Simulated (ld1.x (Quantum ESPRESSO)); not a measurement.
# Eu: generating and testing an ultrasoft potential

Task: generate the file, and judge it by its errors in other configurations, its logarithmic derivatives, its ghosts and its cutoff.

The numbers are computed with ld1.x (Quantum ESPRESSO) 7.5 (LDA (PW92), scalar-relativistic, spin-unpolarised reference atom).

**1. Starting point**

Typed settings, in words:

```
element                 : europium (Eu, Z = 63)
type                    : ultrasoft
frozen core             : [Kr] 4d10
valence charge          : 17
reference configuration : 4f7 5s2 5p6 5d0 6s2 6p0
partial waves           : 5s (bound): rcut 1.90, rcutus 2.05 bohr; 6s (bound): rcut 1.90, rcutus 2.05 bohr; 5p (bound): rcut 2.75, rcutus 2.90 bohr; 6p (bound, empty): rcut 2.75, rcutus 2.90 bohr; 5d (bound, empty): rcut 2.70, rcutus 2.90 bohr; 5d channel at 4.15 Ry: rcut 2.70, rcutus 2.90 bohr; 4f (bound): rcut 1.00, rcutus 1.20 bohr; 4f channel at 1.4 Ry: rcut 1.00, rcutus 1.20 bohr
local potential         : all-electron potential smoothed inside 2.75 bohr (lloc = -2)
core correction         : Bessel-smoothed model core, default radius (core density twice the valence density)
augmentation charge     : PSQ, inside the norm-conserving radii
```

The outer shells as boxes (Hund's rule for the drawing; the calculation is spin-unpolarised):

```
[Kr] core
4d [↑↓][↑↓][↑↓][↑↓][↑↓]
4f [↑ ][↑ ][↑ ][↑ ][↑ ][↑ ][↑ ]
5s [↑↓]
5p [↑↓][↑↓][↑↓]
5d [  ][  ][  ][  ][  ]
6s [↑↓]
6p [  ][  ][  ]
```

An earlier all-electron run gives the scale for the radii.

All-electron outer shells of the reference configuration (LDA (PW92), scalar-relativistic, ld1.x):

```
shell  level (eV)  outermost node (bohr)  outermost maximum (bohr)
   4p     -257.76                   0.30                      0.55
   4d     -134.70                   0.27                      0.57
   5s      -44.80                   0.67                      1.23
   5p      -23.88                   0.72                      1.41
   6s       -3.76                   1.66                      3.56
   4f       -2.92                      –                      0.59
   5d       -1.71                   0.82                      2.19
   6p       -1.24                   2.02                      4.93
```

**2. The generation run**

Eu.in

```
 &input
   title='Eu', zed=63., rel=1, dft='PW', iswitch=3,
   config='[Xe] 4f7 5d0 6s2 6p0',
   nld=4, rlderiv=3.15, eminld=-5.0, emaxld=5.0, deld=0.02
 /
 &inputp
   pseudotype=3, tm=.true., lloc=-2, rcloc=2.75,
   nlcc=.true., new_core_ps=.true.,
   which_augfun='PSQ', rmatch_augfun_nc=.true.,
   file_pseudopw='Eu.UPF', file_wfcaegen='ae.wfc', file_wfcncgen='nc.wfc', file_beta='beta', file_chi='chi', file_wfcusgen='us.wfc'
 /
8
5S  1  0   2.00   0.00  1.90  2.05  0.0
6S  2  0   2.00   0.00  1.90  2.05  0.0
5P  2  1   6.00   0.00  2.75  2.90  0.0
6P  3  1   0.00   0.00  2.75  2.90  0.0
5D  3  2   0.00   0.00  2.70  2.90  0.0
5D  3  2   0.00   4.15  2.70  2.90  0.0
4F  4  3   7.00   0.00  1.00  1.20  0.0
4F  4  3   0.00   1.40  1.00  1.20  0.0
 &test
   configts(1)='4f7 5s2 5p6 5d0 6s2 6p0'
 /
```

Started as:

```sh
ld1.x < Eu.in > Eu.out
```

Output in Eu.out (without the banner and most projector matrices):

```text
     Program LD1 v.7.5
     --------------------------- All-electron run ----------------------------

     Eu
     scalar relativistic calculation

     atomic number is 63.00
     dft =PW   lsd =0 sic =0 latt =0  beta=0.20 tr2=1.0E-14
     Exchange-correlation= PW
                           (   1   4   0   0   0   0   0)
     mesh =1261 r(mesh) = 100.16965 a.u. xmin = -7.00 dx = 0.01250
     1 Ry =  13.60569312 eV, c = 137.03599908

     n l     nl                  e(Ry)          e(Ha)          e(eV)
     1 0     1S 1( 2.00)     -3551.8301     -1775.9150    -48325.1098
     2 0     2S 1( 2.00)      -583.3346      -291.6673     -7936.6710
     2 1     2P 1( 6.00)      -519.9545      -259.9773     -7074.3417
     3 0     3S 1( 2.00)      -128.3253       -64.1627     -1745.9549
     3 1     3P 1( 6.00)      -108.6015       -54.3007     -1477.5987
     4 0     4S 1( 2.00)       -25.4370       -12.7185      -346.0873
     4 1     4P 1( 6.00)       -18.9448        -9.4724      -257.7570
     3 2     3D 1(10.00)       -82.1746       -41.0873     -1118.0420
     5 0     5S 1( 2.00)        -3.2924        -1.6462       -44.7948
     5 1     5P 1( 6.00)        -1.7548        -0.8774       -23.8753
     4 2     4D 1(10.00)        -9.8999        -4.9500      -134.6952
     4 3     4F 1( 7.00)        -0.2145        -0.1072        -2.9177
     5 2     5D 1( 0.00)        -0.1259        -0.0629        -1.7125
     6 0     6S 1( 2.00)        -0.2767        -0.1383        -3.7646
     6 1     6P 1( 0.00)        -0.0914        -0.0457        -1.2436

     final scf error:  6.5E-15 reached in  37 iterations

     Etot =  -21673.361123 Ry,  -10836.680561 Ha, -294881.100381 eV

     Ekin =   23215.548818 Ry,   11607.774409 Ha,  315863.632894 eV
     Encl =  -52843.674938 Ry,  -26421.837469 Ha, -718974.824694 eV
     Eh   =    8423.955809 Ry,    4211.977905 Ha,  114613.757626 eV
     Exc  =    -469.190812 Ry,    -234.595406 Ha,   -6383.666205 eV

     normalization and overlap integrals

     s(1S/1S) =  1.000000  <r> =   0.0223  <r2> =    0.0007  r(max) =   0.0142
     s(2S/2S) =  1.000000  <r> =   0.0952  <r2> =    0.0107  r(max) =   0.0806
     s(2P/2P) =  1.000000  <r> =   0.0839  <r2> =    0.0086  r(max) =   0.0652
     s(3S/3S) =  1.000000  <r> =   0.2498  <r2> =    0.0713  r(max) =   0.2304
     s(3P/3P) =  1.000000  <r> =   0.2482  <r2> =    0.0714  r(max) =   0.2247
     s(4S/4S) =  1.000000  <r> =   0.5663  <r2> =    0.3621  r(max) =   0.5256
     s(4P/4P) =  1.000000  <r> =   0.5997  <r2> =    0.4093  r(max) =   0.5526
     s(3D/3D) =  1.000000  <r> =   0.2260  <r2> =    0.0601  r(max) =   0.1839
     s(5S/5S) =  1.000000  <r> =   1.3796  <r2> =    2.1448  r(max) =   1.2298
     s(5P/5P) =  1.000000  <r> =   1.6321  <r2> =    3.0372  r(max) =   1.4111
     s(4D/4D) =  1.000000  <r> =   0.6545  <r2> =    0.4974  r(max) =   0.5737
     s(4F/4F) =  1.000001  <r> =   0.9767  <r2> =    1.3448  r(max) =   0.5882
     s(5D/5D) =  1.000000  <r> =   3.3092  <r2> =   13.8159  r(max) =   2.1855
     s(6S/6S) =  1.000000  <r> =   4.2075  <r2> =   20.1456  r(max) =   3.5586
     s(6P/6P) =  1.000000  <r> =   5.9225  <r2> =   40.3344  r(max) =   4.9252

     ------------------------ End of All-electron run ------------------------

     --------------------- Generating US pseudopotential ---------------------

      Generating local potential from pseudized AE potential:
      Matching radius rcloc =   2.7500
      Enforcing V''(0)=0 (lloc=-2)

      Local pseudo, rcloc= 2.737 Estimated cut-off energy=     4.35 Ry

      Computing core charge for nlcc:

       r > 0.87 : true rho core
      Core charge pseudized with two Bessel functions
      Integrated core pseudo-charge :  25.55
      Wfc-us  5S rcutus= 2.028  Estimated cut-off energy=    13.08 Ry
      Wfc-us  6S rcutus= 2.028  Estimated cut-off energy=    25.54 Ry
      Wfc-us  5P rcutus= 2.877  Estimated cut-off energy=    10.48 Ry
      Wfc-us  6P rcutus= 2.877  Estimated cut-off energy=    19.66 Ry
      Wfc-us  5D rcutus= 2.877  Estimated cut-off energy=    13.66 Ry
      Wfc-us  5D rcutus= 2.877  Estimated cut-off energy=    14.91 Ry
      Wfc-us  4F rcutus= 1.199  Estimated cut-off energy=   109.41 Ry
      Wfc-us  4F rcutus= 1.199  Estimated cut-off energy=   131.56 Ry

      Problem with multipole  4  1:  5  2 l3=  3     -0.0000552

     Q pseudized with Bessel functions
     Expected ecutrho=     580.0134 due to l1=  3   l2=  3

     ------------------- End of pseudopotential generation -------------------

     [... the all-electron block is printed once more ...]


     Computing logarithmic derivative in   3.16020
     Computing logarithmic derivative in   3.16020
     Computing the partial wave expansion
     R is outside the sphere for l=    0 j= 0.00
     R is outside the sphere for l=    0 j= 0.00
     R is outside the sphere for l=    1 j= 0.00
     R is outside the sphere for l=    1 j= 0.00
     R is outside the sphere for l=    2 j= 0.00
     R is outside the sphere for l=    2 j= 0.00
     R is outside the sphere for l=    3 j= 0.00
     R is outside the sphere for l=    3 j= 0.00

     ---------------------- Testing the pseudopotential ----------------------

     Eu
     scalar relativistic calculation

     atomic number is 63.00   valence charge is 17.00
     dft =PW   lsd =0 sic =0 latt =0  beta=0.20 tr2=1.0E-14
     mesh =1261 r(mesh) = 100.16965 xmin = -7.00 dx = 0.01250

     n l     nl             e AE (Ry)        e PS (Ry)    De AE-PS (Ry)
     4 3     4F   1( 7.00)       -0.21445       -0.21441       -0.00004
     1 0     5S   1( 2.00)       -3.29236       -3.29233       -0.00003
     2 1     5P   1( 6.00)       -1.75480       -1.75478       -0.00003
     3 2     5D   1( 0.00)       -0.12587       -0.12586       -0.00001
     2 0     6S   1( 2.00)       -0.27670       -0.27669       -0.00000
     3 1     6P   1( 0.00)       -0.09140       -0.09140       -0.00000

     eps = 8.7E-15  iter =  6

     Etot =  -21673.361123 Ry,  -10836.680561 Ha, -294881.100381 eV
     Etotps =  -286.468805 Ry,    -143.234402 Ha,   -3897.606645 eV

     Ekin =      78.268683 Ry,      39.134342 Ha,    1064.899687 eV
     Encl =    -363.909710 Ry,    -181.954855 Ha,   -4951.243842 eV
     Ehrt =     181.946497 Ry,      90.973248 Ha,    2475.508198 eV
     Ecxc =    -123.581381 Ry,     -61.790690 Ha,   -1681.410345 eV
     (Ecc =     -88.810576 Ry,     -44.405288 Ha,   -1208.329442 eV)
     Epseu=     -59.192893 Ry,     -29.596447 Ha,    -805.360343 eV

     ---------------------- End of pseudopotential test ----------------------
```

It took 1.6 s on 1 thread of Neoverse-V2, shared host. (Generation and the later configuration tests together.)

All-electron and pseudo partial waves u(r) = r·R(r), from the program's wave files:

| r (bohr) | 6s AE | 6s PS | 4f AE | 4f PS |
| --- | --- | --- | --- | --- |
| 0.145 | -0.0767 | -0.1306 | 0.1736 | 0.0041 |
| 0.290 | 0.0149 | -0.2476 | 0.6334 | 0.0557 |
| 0.435 | 0.1547 | -0.3395 | 0.9373 | 0.2173 |
| 0.580 | 0.0776 | -0.3985 | 1.0246 | 0.4749 |
| 0.725 | -0.0741 | -0.4212 | 0.9877 | 0.7167 |
| 0.870 | -0.1933 | -0.4090 | 0.8999 | 0.8275 |
| 1.015 | -0.2486 | -0.3667 | 0.7985 | 0.7940 |
| 1.160 | -0.2451 | -0.3016 | 0.6997 | 0.6998 |
| 1.305 | -0.1992 | -0.2214 | 0.6099 | 0.6099 |
| 1.450 | -0.1273 | -0.1332 | 0.5309 | 0.5309 |
| 1.595 | -0.0425 | -0.0427 | 0.4625 | 0.4625 |
| 1.740 | 0.0458 | 0.0465 | 0.4037 | 0.4037 |
| 1.885 | 0.1315 | 0.1317 | 0.3533 | 0.3533 |
| 2.030 | 0.2109 | 0.2109 | 0.3101 | 0.3101 |
| 2.175 | 0.2819 | 0.2819 | 0.2731 | 0.2731 |
| 2.320 | 0.3437 | 0.3437 | 0.2413 | 0.2413 |
| 2.465 | 0.3961 | 0.3961 | 0.2139 | 0.2139 |
| 2.610 | 0.4395 | 0.4395 | 0.1902 | 0.1902 |
| 2.755 | 0.4745 | 0.4745 | 0.1697 | 0.1697 |
| 2.900 | 0.5018 | 0.5018 | 0.1518 | 0.1518 |
| 3.045 | 0.5221 | 0.5221 | 0.1362 | 0.1362 |
| 3.190 | 0.5364 | 0.5364 | 0.1226 | 0.1226 |
| 3.335 | 0.5452 | 0.5452 | 0.1106 | 0.1106 |
| 3.480 | 0.5493 | 0.5493 | 0.1000 | 0.1000 |
| 3.625 | 0.5493 | 0.5493 | 0.0906 | 0.0906 |
| 3.770 | 0.5458 | 0.5458 | 0.0823 | 0.0823 |

**3. Transferability test**

Eu.test.in

```
 &input
   title='Eu', zed=63., rel=1, dft='PW', iswitch=2,
   config='[Xe] 4f7 5d0 6s2 6p0'
 /
 &test
   file_pseudo='Eu.UPF', nconf=10,
   configts(1)='4f7 5s2 5p6 5d0 6s2 6p0',
   configts(2)='4f7 5s2 5p6 5d0 6s1 6p0',
   configts(3)='4f7 5s2 5p6 5d0 6s0 6p0',
   configts(4)='4f6 5s2 5p6 5d0 6s0 6p0',
   configts(5)='4f7 5s2 5p6 5d0 6s1.5 6p0',
   configts(6)='4f7 5s2 5p6 5d1 6s0 6p0',
   configts(7)='4f7 5s2 5p6 5d0.5 6s1.5 6p0',
   configts(8)='4f7 5s2 5p6 5d1 6s1 6p0',
   configts(9)='4f7 5s2 5p6 5d0 6s2 6p0', lsdts(9)=1,
   configts(10)='4f7 5s2 5p6 5d0 6s1 6p0', lsdts(10)=1
 /
```

Started as:

```sh
ld1.x < Eu.test.in > Eu.test.out
```

Eu.test.out, the pseudopotential blocks:

```text
     ---------------------- Testing the pseudopotential ----------------------

     Eu
     scalar relativistic calculation

     atomic number is 63.00   valence charge is 17.00
     dft =PW   lsd =0 sic =0 latt =0  beta=0.20 tr2=1.0E-14
     mesh =1261 r(mesh) = 100.16965 xmin = -7.00 dx = 0.01250

     n l     nl             e AE (Ry)        e PS (Ry)    De AE-PS (Ry)
     4 3     4F   1( 7.00)       -0.21445       -0.21441       -0.00004
     1 0     5S   1( 2.00)       -3.29236       -3.29233       -0.00003
     2 1     5P   1( 6.00)       -1.75480       -1.75478       -0.00003
     3 2     5D   1( 0.00)       -0.12587       -0.12586       -0.00001
     2 0     6S   1( 2.00)       -0.27670       -0.27669       -0.00000
     3 1     6P   1( 0.00)       -0.09140       -0.09140       -0.00000

     eps = 9.6E-15  iter =  6

     Etot =  -21673.361122 Ry,  -10836.680561 Ha, -294881.100369 eV
     Etotps =  -286.468805 Ry,    -143.234402 Ha,   -3897.606645 eV

     Ekin =      78.268683 Ry,      39.134342 Ha,    1064.899686 eV
     Encl =    -363.909710 Ry,    -181.954855 Ha,   -4951.243842 eV
     Ehrt =     181.946497 Ry,      90.973248 Ha,    2475.508199 eV
     Ecxc =    -123.581381 Ry,     -61.790690 Ha,   -1681.410345 eV
     (Ecc =     -88.810576 Ry,     -44.405288 Ha,   -1208.329442 eV)
     Epseu=     -59.192893 Ry,     -29.596447 Ha,    -805.360343 eV

     ---------------------- End of pseudopotential test ----------------------

     ---------------------- Testing the pseudopotential ----------------------

     Eu
     [...]
     n l     nl             e AE (Ry)        e PS (Ry)    De AE-PS (Ry)
     4 3     4F   1( 7.00)       -0.67492       -0.67664        0.00172
     1 0     5S   1( 2.00)       -3.75757       -3.75718       -0.00040
     2 1     5P   1( 6.00)       -2.21828       -2.21740       -0.00088
     3 2     5D   1( 0.00)       -0.54173       -0.54113       -0.00061
     2 0     6S   1( 1.00)       -0.64583       -0.64564       -0.00019
     3 1     6P   1( 0.00)       -0.40275       -0.40262       -0.00013

     eps = 1.1E-15  iter = 10

     Etot =  -21672.903842 Ry,  -10836.451921 Ha, -294874.878758 eV
     Etotps =  -286.011443 Ry,    -143.005721 Ha,   -3891.383918 eV
     dEtot_ae =       0.457280 Ry
     dEtot_ps =       0.457362 Ry,   Delta E=      -0.000082 Ry

     [...]
     ---------------------- End of pseudopotential test ----------------------

     ---------------------- Testing the pseudopotential ----------------------

     Eu
     [...]
     n l     nl             e AE (Ry)        e PS (Ry)    De AE-PS (Ry)
     4 3     4F   1( 7.00)       -1.20862       -1.21608        0.00745  !
     1 0     5S   1( 2.00)       -4.29760       -4.29758       -0.00002
     2 1     5P   1( 6.00)       -2.75379       -2.75258       -0.00120
     3 2     5D   1( 0.00)       -1.01304       -1.01128       -0.00176
     2 0     6S   1( 0.00)       -1.02694       -1.02622       -0.00072
     3 1     6P   1( 0.00)       -0.71703       -0.71638       -0.00065

     eps = 2.8E-16  iter = 10

     Etot =  -21672.063311 Ry,  -10836.031655 Ha, -294863.442746 eV
     Etotps =  -285.170981 Ry,    -142.585490 Ha,   -3879.948848 eV
     dEtot_ae =       1.297811 Ry
     dEtot_ps =       1.297824 Ry,   Delta E=      -0.000013 Ry

     [...]
     ---------------------- End of pseudopotential test ----------------------
```

7 tests gave no usable energy difference (4f6 5s2 5p6 5d0 6s0 6p0; 4f7 5s2 5p6 5d0 6s1.5 6p0; 4f7 5s2 5p6 5d1 6s0 6p0; 4f7 5s2 5p6 5d0.5 6s1.5 6p0; others); the test run stopped with "negative rho".

The tests as a table, with energies relative to 4f7 5s2 5p6 5d0 6s2 6p0.

| valence configuration | charge | ΔE all-electron (eV) | error AE − PS (meV) |
| --- | --- | --- | --- |
| 4f7 5s2 5p6 5d0 6s1 6p0 | +1 | 6.222 | -1.1 |
| 4f7 5s2 5p6 5d0 6s0 6p0 | +2 | 17.658 | -0.2 |

**4. Logarithmic derivatives**

Taken from the files of the generation run. The phase is arctan(r·u′/u) with u = r·R, unwrapped, with energies in Ry. A pole is an energy at which the radial function vanishes at the test radius. The pseudo phase is shifted by a multiple of π to meet the all-electron one at the reference energy. Levels narrower than the energy grid can be missing from the poles. The last column is the largest difference on the grid between −1 and +1 Ry.

| channel | radius (bohr) | reference (Ry) | poles AE | poles PS | window around the reference with phases within 0.05 rad (Ry) | largest difference near zero (rad) |
| --- | --- | --- | --- | --- | --- | --- |
| s | 3.16 | -0.28 | -3.26, 1.93 | -3.26, 1.93 | below 4.6 | 0.000 |
| p | 3.16 | -0.09 | -1.65, 3.09 | -1.65, 2.91 | below 4.2 | 0.017 |
| d | 3.16 | -0.13 | 0.53 | 0.55 | below 2.0 | 0.009 |
| f | 3.16 | -0.21 | -0.18, 3.03 | -0.18, 3.05 | below 4.5 | 0.001 |

Phases (rad) along the scan:

| E (Ry) | p AE | p PS | d AE | d PS |
| --- | --- | --- | --- | --- |
| -5.00 | 1.419 | 1.418 | 1.427 | 1.428 |
| -4.48 | 1.408 | 1.408 | 1.418 | 1.419 |
| -3.96 | 1.395 | 1.394 | 1.408 | 1.409 |
| -3.44 | 1.377 | 1.376 | 1.395 | 1.397 |
| -2.92 | 1.349 | 1.349 | 1.379 | 1.380 |
| -2.40 | 1.291 | 1.291 | 1.357 | 1.359 |
| -1.88 | 0.492 | 0.491 | 1.324 | 1.326 |
| -1.36 | -1.730 | -1.730 | 1.268 | 1.270 |
| -0.84 | -1.834 | -1.835 | 1.139 | 1.142 |
| -0.32 | -1.952 | -1.952 | 0.436 | 0.440 |
| 0.20 | -2.214 | -2.215 | -1.368 | -1.365 |
| 0.72 | -3.169 | -3.182 | -1.634 | -1.627 |
| 1.24 | -4.216 | -4.230 | -1.770 | -1.758 |
| 1.76 | -4.503 | -4.514 | -1.954 | -1.927 |
| 2.28 | -4.618 | -4.630 | -2.532 | -2.437 |
| 2.80 | -4.684 | -4.700 | -3.998 | -3.946 |
| 3.32 | -4.732 | -4.755 | -4.435 | -4.429 |
| 3.84 | -4.775 | -4.810 | -4.573 | -4.573 |
| 4.36 | -4.821 | -4.886 | -4.644 | -4.644 |
| 4.88 | -4.883 | -5.037 | -4.691 | -4.690 |

**5. Cutoff and ghost test in a Bessel basis**

This step uses the generator's waves and projectors in a separate script. Basis: spherical Bessel functions vanishing at 20 bohr, q² up to the cutoff; potential fixed at the reference.

All-electron valence levels (Ry): 5s -3.2924, 6s -0.2767, 5p -1.7548, 6p -0.0914, 5d -0.1259, 4f -0.2145. The lowest levels of each channel (Ry) by cutoff; the last column sums, over occupied levels, occupation times the distance from the level at 400 Ry. A positive value at high cutoff is not a bound level.

| cutoff (Ry) | s #1 | s #2 | p #1 | p #2 | d #1 | f #1 | Σ f·Δε (mRy) |
| --- | --- | --- | --- | --- | --- | --- | --- |
| 8 | -3.2658 | -0.2667 | -1.7518 | -0.0723 | -0.1153 | 0.0949 | 2257.5 |
| 18 | -3.2921 | -0.2765 | -1.7548 | -0.0911 | -0.1259 | 0.0949 | 2167.3 |
| 30 | -3.2923 | -0.2768 | -1.7548 | -0.0914 | -0.1260 | 0.0949 | 2165.8 |
| 50 | -3.2924 | -0.2768 | -1.7548 | -0.0914 | -0.1260 | 0.0946 | 2163.7 |
| 70 | -3.2924 | -0.2768 | -1.7548 | -0.0914 | -0.1260 | -0.1433 | 498.4 |
| 110 | -3.2924 | -0.2768 | -1.7548 | -0.0914 | -0.1260 | -0.2125 | 13.7 |
| 140 | -3.2924 | -0.2768 | -1.7548 | -0.0914 | -0.1260 | -0.2139 | 4.2 |
| 160 | -3.2924 | -0.2768 | -1.7548 | -0.0914 | -0.1260 | -0.2143 | 1.5 |
| 200 | -3.2924 | -0.2768 | -1.7548 | -0.0914 | -0.1260 | -0.2144 | 0.9 |
| 260 | -3.2924 | -0.2768 | -1.7548 | -0.0914 | -0.1260 | -0.2145 | 0.2 |
| 400 | -3.2924 | -0.2768 | -1.7548 | -0.0914 | -0.1260 | -0.2145 | 0.0 |

The sum stays within 10 mRy from 140 Ry and within 1 mRy from 200 Ry. The sum leaves out empty levels, which can need more. Ghost test: no level below the all-electron spectrum of its channel (s, p, d, f tested).

**6. Results**

| quantity | value |
| --- | --- |
| cutoffs for 10 and 1 mRy, occupied levels | 140 Ry and 200 Ry |
| bound ghosts | none found |
| largest test error (AE − PS) | -1.1 meV, for 4f7 5s2 5p6 5d0 6s1 6p0 (7 tests unsolved) |
| largest phase difference near zero energy, channels read | 0.017 rad |
| lowest eigenvalue of the overlap (Bessel basis) | 0.078 (p) |
| density cutoff estimated by the generator | 580 Ry |

The worst unpolarised test, 4f7 5s2 5p6 5d0 6s1 6p0, is off by 1.1 meV on 6.2 eV; by total energies transferability rates as very good where solved. The test run broke off, so later configurations gave nothing; the verdict rests on few tests. By its cutoff, 140 Ry for the looser tolerance, it is very hard. The slowest occupied level is 4f: taken alone it needs 140 Ry to come within 1 mRy, against 18 Ry for 6s. No bound ghost shows below the valence levels. Near zero energy the phases of the channels with partial waves agree within 0.017 rad. All of this concerns the isolated atom, not yet a solid.
